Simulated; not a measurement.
# TiZn: one candidate structure, part 3 of 3

Aim: relax TiZn from this start, cinnabar type (P3_221, No. 154), and see where it ends.

DFT PBE, scalar-relativistic, plane waves, PAW.

### Step 4. A loose first relaxation

The input, input.yaml:

```yaml
crystal:
  lattice:
    - [3.1442393508, 0.0, 0.0]
    - [0.0, 3.1442393508, 0.0]
    - [0.0, 0.0, 3.1442393508]
  atoms:
    - { symbol: Ti, position: [0.5, 0.5, 0.5] }
    - { symbol: Zn, position: [0.0, 0.0, 0.0] }
basis:
  ecutwfc: 420
kpoints:
  mp_grid: { grid: [6, 6, 6] }
hamiltonian:
  xc: pbe
scf:
  occupations: { method: gaussian, width: 0.1 }
  lower_state_search: "off"
output:
  forces: true
  stress: true
  eigenvalues: true
relax:
  adjacent_minimum: "off"
  f_tol: 0.04
  max_steps: 70
  cell: { stress_tol: 0.4 }
```

On the command line:

```console
$ dft run input.yaml --threads 1 --pin off --max-ram 2560MiB --backend cpu --events-out ev --progress --plain --runs-dir out
```

The program printed, shortened:

```text
Warning: RAYON_NUM_THREADS=1 ignored (pool sized by the plan → 1); use --threads N
[...]
Pseudopotentials: kind: paw
Pseudopotential: Ti, paw, valence charge 12, recommended cutoff 420 eV (normal), Ti.paw
Pseudopotential: Zn, paw, valence charge 12, recommended cutoff 420 eV (normal), Zn.paw
Functional definition: PBE
[...]
Crystal: 2 atoms, lattice volume = 31.085 Å³
[...]
--- Relaxed structure (1 steps of the walk, 1 accepted, 1 SCFs on fresh bases) ---
  F+E_penalty+E_count = -5819.08757883 eV   max|allowed force component| = 3.305e-29 eV/Å   (the final SCF, on the basis selected at the relaxed cell)
  cell:  # Å, volume = 31.0847 Å³
    - [3.1442393508, 0.0, 0.0]
    - [0.0, 3.1442393508, 0.0]
    - [0.0, 0.0, 3.1442393508]
  atoms:
    - { symbol: Ti, position: [0.5, 0.5, 0.5] }
    - { symbol: Zn, position: [0.0, 0.0, 0.0] }
```

Wall time 1.8 s (1 thread of Arm Neoverse V2, shared host); peak memory 0.29 GiB.

Step by step:

```
step  energy from step 1 (eV/cell)  largest force component (eV/Å)  pressure (GPa)  volume (Å³)
   1                        0.0000                          0.0000            0.16        31.08
   2                        0.0000                          0.0000            0.16        31.08
```

Step 1 is the start. Step 2 repeats the geometry before it on a plane-wave basis chosen anew for that cell, so its energy need not be comparable with the rows above.

|  | before | after | change |
| --- | --- | --- | --- |
| a (Å) | 3.144 | 3.144 | 0.0 % |
| b (Å) | 3.144 | 3.144 | 0.0 % |
| c (Å) | 3.144 | 3.144 | 0.0 % |
| volume (Å³/atom) | 15.54 | 15.54 | 0.0 % |
| shortest distance (Å) | 2.723 | 2.723 | 0.0 % |
| space group (0.01 Å) | Pm-3m | Pm-3m | same |

Forces and stress were held to the start's 48 operations: a distortion of lower symmetry was not tested.

### Step 5. The relaxation

Changes to input.yaml since step 4:

```diff
@@ -11,3 +11,3 @@
 kpoints:
-  mp_grid: { grid: [6, 6, 6] }
+  mp_grid: { grid: [18, 18, 18] }
 hamiltonian:
@@ -16,3 +16,2 @@
   occupations: { method: gaussian, width: 0.1 }
-  lower_state_search: "off"
 output:
@@ -23,4 +22,4 @@
   adjacent_minimum: "off"
-  f_tol: 0.04
-  max_steps: 70
-  cell: { stress_tol: 0.4 }
+  f_tol: 0.01
+  max_steps: 80
+  cell: { stress_tol: 0.05 }
```

On the command line:

```console
$ dft run input.yaml --threads 1 --pin off --max-ram 2560MiB --backend cpu --events-out ev --progress --plain --runs-dir out
```

The program printed, shortened:

```text
Warning: RAYON_NUM_THREADS=1 ignored (pool sized by the plan → 1); use --threads N
[...]
[... 4 set-up lines as earlier in the session ...]
[...]
Crystal: 2 atoms, lattice volume = 31.085 Å³
[...]
  F+E_penalty+E_count = -5819.08883186 eV   max|allowed force component| = 1.433e-29 eV/Å   (the final SCF, on the basis selected at the relaxed cell)
  cell:  # Å, volume = 31.1212 Å³
    - [3.145470819627565, 6.419766481290786e-35, -6.419766481290786e-35]
    - [0.0, 3.145470819627565, 0.0]
    - [-6.419766481290786e-35, 0.0, 3.145470819627565]
  atoms:
    - { symbol: Ti, position: [0.49999999999999994, 0.49999999999999994, 0.49999999999999994] }
    - { symbol: Zn, position: [-2.990852081342223e-38, -7.975605550245928e-38, -1.256727927116218e-88] }
```

Wall time 19 s (1 thread of Arm Neoverse V2, shared host); peak memory 0.41 GiB.

Relaxation path:

| step | E - E(step 1) (eV/cell) | largest force component (eV/Å) | pressure (GPa) | volume (Å³) |
| --- | --- | --- | --- | --- |
| 1 | 0.0000 | 0.0000 | 0.10 | 31.08 |
| 2 | 0.0000 | 0.0000 | -0.03 | 31.12 |
| 3 | 0.0000 | 0.0000 | -0.03 | 31.12 |

Step 1 is the start. Step 3 repeats the geometry before it on a plane-wave basis chosen anew for that cell, so its energy need not be comparable with the rows above.

|  | before | after | change |
| --- | --- | --- | --- |
| a (Å) | 3.144 | 3.145 | 0.0 % |
| b (Å) | 3.144 | 3.145 | 0.0 % |
| c (Å) | 3.144 | 3.145 | 0.0 % |
| volume (Å³/atom) | 15.54 | 15.56 | +0.1 % |
| shortest distance (Å) | 2.723 | 2.724 | 0.0 % |
| space group (0.01 Å) | Pm-3m | Pm-3m | same |

The run keeps the 48 symmetry operations of the start, so it could not have lowered the symmetry.

### Step 6. Changing settings: hubbard.sites [{species: Ti, l: d, u_eff: 3.0}], hubbard.double_counting fll

The input, input.yaml:

```yaml
crystal:
  lattice:
    - [3.1454708196, 0.0, 0.0]
    - [0.0, 3.1454708196, 0.0]
    - [0.0, 0.0, 3.1454708196]
  atoms:
    - { symbol: Ti, position: [0.5, 0.5, 0.5] }
    - { symbol: Zn, position: [0.0, 0.0, 0.0] }
basis:
  ecutwfc: 420
kpoints:
  mp_grid: { grid: [18, 18, 18] }
hamiltonian:
  xc: pbe
  hubbard: { sites: [{ species: Ti, l: d, u_eff: 3.0 }], double_counting: fll }
scf:
  occupations: { method: gaussian, width: 0.1 }
output:
  forces: true
  eigenvalues: true
  stress: true
```

On the command line:

```console
$ dft run input.yaml --threads 1 --pin off --max-ram 2560MiB --backend cpu --events-out ev --progress --plain --runs-dir out
```

The program printed, shortened:

```text
Warning: RAYON_NUM_THREADS=1 ignored (pool sized by the plan → 1); use --threads N
Ti: projections on atomic orbitals take those of the free atom [Ne] 3s2 3p6 3d2 4s2, of charge +0.00 (hamiltonian.pseudopotentials.projection_atoms); the dataset's partial waves leave at most 4.1e-7 of an orbital's norm unspanned inside its sphere
[...]
  atom   2  Zn    -0.00000000     0.00000000     0.00000000
[...]
--- Stress (GPa, compression-positive) ---
        3.375676       0.000000       0.000000
        0.000000       3.375676       0.000000
        0.000000       0.000000       3.375676
  P = ⅓ Tr σ = 3.3757 GPa (33.757 kbar)
--- Band table (eV; the first three rows and the last of 220) ---
  k-point 0: bands = ["-44.4393", "-20.5993", "-20.5993", "-20.5993", "4.3242", "5.5068", "5.5068", "5.9809", "5.9809", "5.9809", "12.2018", "12.2018", "15.5677", "15.5677", "15.5677", "19.0313"]
[...]
Occupation matrices written to <dir>
```

Run time: 9.8 s. Hardware: 1 thread of Arm Neoverse V2, shared host; peak memory 0.43 GiB.

| run | ending | energy change | pressure (GPa) | gap (eV) | force (eV/Å) | cycles | time |
| --- | --- | --- | --- | --- | --- | --- | --- |
| step 5 | converged | 0 | 0.0 | 0.00 | 0.00 | - | 19 s |
| variant | converged | +1.58 eV/atom (U changed: no physical gain or loss) | 3.4 | 0.00 | 0.00 | 9 | 9.8 s |

Changing the Hubbard U moves the energy by +1.58 eV/atom, and the pressure goes from 0.0 to 3.4 GPa. The U term adds an energy of its own, so the shift says nothing about which run is better.

### Step 7. Results

This closing draws on all 3 parts. Changes of volume or cell count from the first structure of part 1.

Formation energies count from the elements, computed with the same settings in runs not shown here.

| quantity | value |
| --- | --- |
| cell | a = 3.145 Å, b = 3.145 Å, c = 3.145 Å, α = 90.00°, β = 90.00°, γ = 90.00° |
| space group | Pm-3m (No. 221) |
| volume | 15.56 Å³/atom |
| gap on the mesh | none (metal) |
| formation energy from the elements | -0.195 eV/atom |

What this shows: The structure ended in another space group than at the start: P3_221 to Pm-3m. With -0.20 eV/atom it lies under the elements, which doesn't yet make it stable against other compounds of them.
